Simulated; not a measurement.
# C5H7NO2Si: which of the isomers drawn lies lowest?, part 3 of 3

Which of a sample of isomers of C5H7NO2Si is the most stable in the gas at 298.15 K, and what are its properties? The sample is small against all isomers, and the most stable one of this formula need not be in it.

xtb, the unnamed code and PySCF; isolated molecules. The steps go on from the part before.

## Step 16: The cation at the same geometry (PBE0/def2-SVPD)

The input, input.yaml:

```yaml
crystal:
  periodic: [false, false, false]
  atoms:
    - {symbol: C, position_ang: [0.297965, 0.690832, 1.973617]}
    - {symbol: C, position_ang: [0.393220, 2.093071, 1.883562]}
    - {symbol: C, position_ang: [0.714795, 2.647228, 0.650880]}
    - {symbol: C, position_ang: [0.933205, 1.805356, -0.449834]}
    - {symbol: C, position_ang: [0.811775, 0.432474, -0.254018]}
    - {symbol: N, position_ang: [0.497747, -0.115425, 0.928314]}
    - {symbol: O, position_ang: [-0.823034, -2.384393, 2.291317]}
    - {symbol: O, position_ang: [-0.009462, 0.130088, 3.152813]}
    - {symbol: Si, position_ang: [0.065700, -1.558102, 3.413628]}
    - {symbol: H, position_ang: [-0.564796, -2.103654, 1.397812]}
    - {symbol: H, position_ang: [1.506179, -1.928350, 3.416783]}
    - {symbol: H, position_ang: [-0.557120, -1.755574, 4.739597]}
    - {symbol: H, position_ang: [0.217373, 2.699792, 2.772772]}
    - {symbol: H, position_ang: [0.798444, 3.731990, 0.544124]}
    - {symbol: H, position_ang: [1.188961, 2.205427, -1.432519]}
    - {symbol: H, position_ang: [0.970647, -0.265347, -1.083581]}
basis:
  gaussian:
    orbitals: def2-SVPD
total_charge: 1
hamiltonian:
  xc: pbe0
magnetization:
  spin_polarized: true
  initial_magnetization: 1
```

Launch:

```sh
$ dft run input.yaml --threads 4 --pin off --max-ram 7830MiB --events-out events.jsonl --progress --plain --runs-dir runs
```

Standard output (excerpt; [...] marks lines left out):

```text
Warning: RAYON_NUM_THREADS=4 ignored (pool sized by the plan → 4); use --threads N
Functional definition: PBE0
  name "PBE0"
[...]
2083 factors; their error is unknown
[...]
mean field -18728.60124042 eV, -688.2634008837 hartree, gradient 5.8e-5 eV, S^2 0.771341; 2 other end points of the search recorded, 0 dependent functions left out
reference -18728.60128474 eV, -688.2634025123 hartree; 37, 36 occupied and 209, 210 virtual orbitals, 2083 factors
Total energy: -18728.60128474 eV, -688.2634025123 hartree
```

Wall time 18 s (4 threads of Arm Neoverse V1, shared host); peak memory 1.2 GiB.

Difference from the parent: 9.02 eV.

## Step 17: The anion at the same geometry (PBE0/def2-SVPD)

The input, input.yaml:

```yaml
crystal:
  periodic: [false, false, false]
  atoms:
    - symbol: C
      position_ang: [0.297965, 0.690832, 1.973617]
    - symbol: C
      position_ang: [0.393220, 2.093071, 1.883562]
    - symbol: C
      position_ang: [0.714795, 2.647228, 0.650880]
    - symbol: C
      position_ang: [0.933205, 1.805356, -0.449834]
    - symbol: C
      position_ang: [0.811775, 0.432474, -0.254018]
    - symbol: "N"
      position_ang: [0.497747, -0.115425, 0.928314]
    - symbol: O
      position_ang: [-0.823034, -2.384393, 2.291317]
    - symbol: O
      position_ang: [-0.009462, 0.130088, 3.152813]
    - symbol: Si
      position_ang: [0.065700, -1.558102, 3.413628]
    - symbol: H
      position_ang: [-0.564796, -2.103654, 1.397812]
    - symbol: H
      position_ang: [1.506179, -1.928350, 3.416783]
    - symbol: H
      position_ang: [-0.557120, -1.755574, 4.739597]
    - symbol: H
      position_ang: [0.217373, 2.699792, 2.772772]
    - symbol: H
      position_ang: [0.798444, 3.731990, 0.544124]
    - symbol: H
      position_ang: [1.188961, 2.205427, -1.432519]
    - symbol: H
      position_ang: [0.970647, -0.265347, -1.083581]
basis:
  gaussian:
    orbitals: def2-SVPD
total_charge: -1
magnetization:
  spin_polarized: true
  initial_magnetization: 1
hamiltonian:
  xc: {name: PBE0}
scf:
  lower_state_search: off
```

Launch:

```sh
$ dft run input.yaml --threads 4 --pin off --max-ram 7830MiB --events-out events.jsonl --progress --plain --runs-dir runs
```

Standard output (excerpt; [...] marks lines left out):

```text
Warning: RAYON_NUM_THREADS=4 ignored (pool sized by the plan → 4); use --threads N
Functional definition: PBE0
  name "PBE0"
[...]
2083 factors; their error is unknown
[...]
mean field -18737.03748832 eV, -688.5734272756 hartree, gradient 9.1e-6 eV, S^2 0.762944; 0 other end points of the search recorded, 0 dependent functions left out
reference -18737.03753560 eV, -688.5734290131 hartree; 38, 37 occupied and 208, 209 virtual orbitals, 2083 factors
Total energy: -18737.03753560 eV, -688.5734290131 hartree
Checks for a lower state left out: stability, starts, cluster_reference, orbital_swaps, neighbouring_geometries, increment
```

Run time: 11 s. Hardware: 4 threads of Arm Neoverse V1, shared host; peak memory 1.1 GiB.

Parent less the species with the added electron: -0.58 eV. The extra electron isn't bound at this geometry, so the number measures the basis, not the molecule.

## Step 18: The triplet at the same geometry (PBE0/def2-SVPD)

Changes to input.yaml since step 17:

```diff
@@ -38,9 +38,6 @@
     orbitals: def2-SVPD
-total_charge: -1
 magnetization:
   spin_polarized: true
-  initial_magnetization: 1
+  initial_magnetization: 2
 hamiltonian:
   xc: {name: PBE0}
-scf:
-  lower_state_search: off
```

Launch:

```sh
$ dft run input.yaml --threads 4 --pin off --max-ram 7830MiB --events-out events.jsonl --progress --plain --runs-dir runs
```

Standard output (excerpt; [...] marks lines left out):

```text
Warning: RAYON_NUM_THREADS=4 ignored (pool sized by the plan → 4); use --threads N
Functional definition: PBE0
  name "PBE0"
[...]
2083 factors; their error is unknown
[...]
mean field -18733.69202408 eV, -688.4504837322 hartree, gradient 9.7e-6 eV, S^2 2.009698; 6 other end points of the search recorded, 0 dependent functions left out
reference -18733.69206749 eV, -688.4504853278 hartree; 38, 36 occupied and 208, 210 virtual orbitals, 2083 factors
Total energy: -18733.69206749 eV, -688.4504853278 hartree
```

Wall time 47 s (4 threads of Arm Neoverse V1, shared host); peak memory 1.8 GiB.

It lies 3.93 eV above the singlet.

## Step 19: Outcome

The summary covers parts 1 to 3.

```
                                           quantity                                                                                         value
                             lowest structure found                                                                     O[SiH2]Oc1ccccn1, singlet
                                      next finalist                                    O=C(O[SiH3])c1cc[nH]c1, singlet, 33.5 kcal/mol higher in G
          share at equilibrium, among the finalists                                                                                       100.0 %
                                             funnel  39 starts, 36 minima at GFN2-xTB, 6 screening runs (2 of them triplets), 3 relaxed, 3 ranked
                     dipole moment (PBE0/def2-SVPD)                                                                                        3.07 D
                       HOMO energy (PBE0/def2-SVPD)                                                                                      -7.22 eV
                       LUMO energy (PBE0/def2-SVPD)                                                                                      -1.17 eV
                     HOMO–LUMO gap (PBE0/def2-SVPD)                                                                                       6.05 eV
              lowest excitation (TD-PBE0/def2-SVPD)                                                                           5.10 eV (f = 0.068)
       strongest of the states computed, same level                                                                           7.16 eV (f = 0.401)
lowest triplet excitation, same level, Tamm-Dancoff                                                                                       3.92 eV
                         vertical ionisation energy                                                                                       9.02 eV
                         vertical electron affinity                                            -0.58 eV (unbound: the value depends on the basis)
                      vertical triplet less singlet                                                                                      +3.93 eV
```

`O[SiH2]Oc1ccccn1` comes out lowest. The margin of 33.5 kcal/mol over the next finalist is beyond the usual error of the last level; it says nothing of structures that weren't ranked. r2SCAN-D4/def2-SVP, B3LYP/def2-SVP, HF/def2-SVP and MP2/def2-SVP already put its bonding pattern lowest among the structures in one piece. 2 minima inside the window were never screened. The search is not exhaustive (a finite list of starts, one conformer a finalist), so a lower isomer can't be ruled out. Only 14 drawn patterns were tried, so whole families of isomers are missing, and the result ranks this sample alone. The lowest isomer need not be the one that is made and kept in a bottle, which depends on barriers.
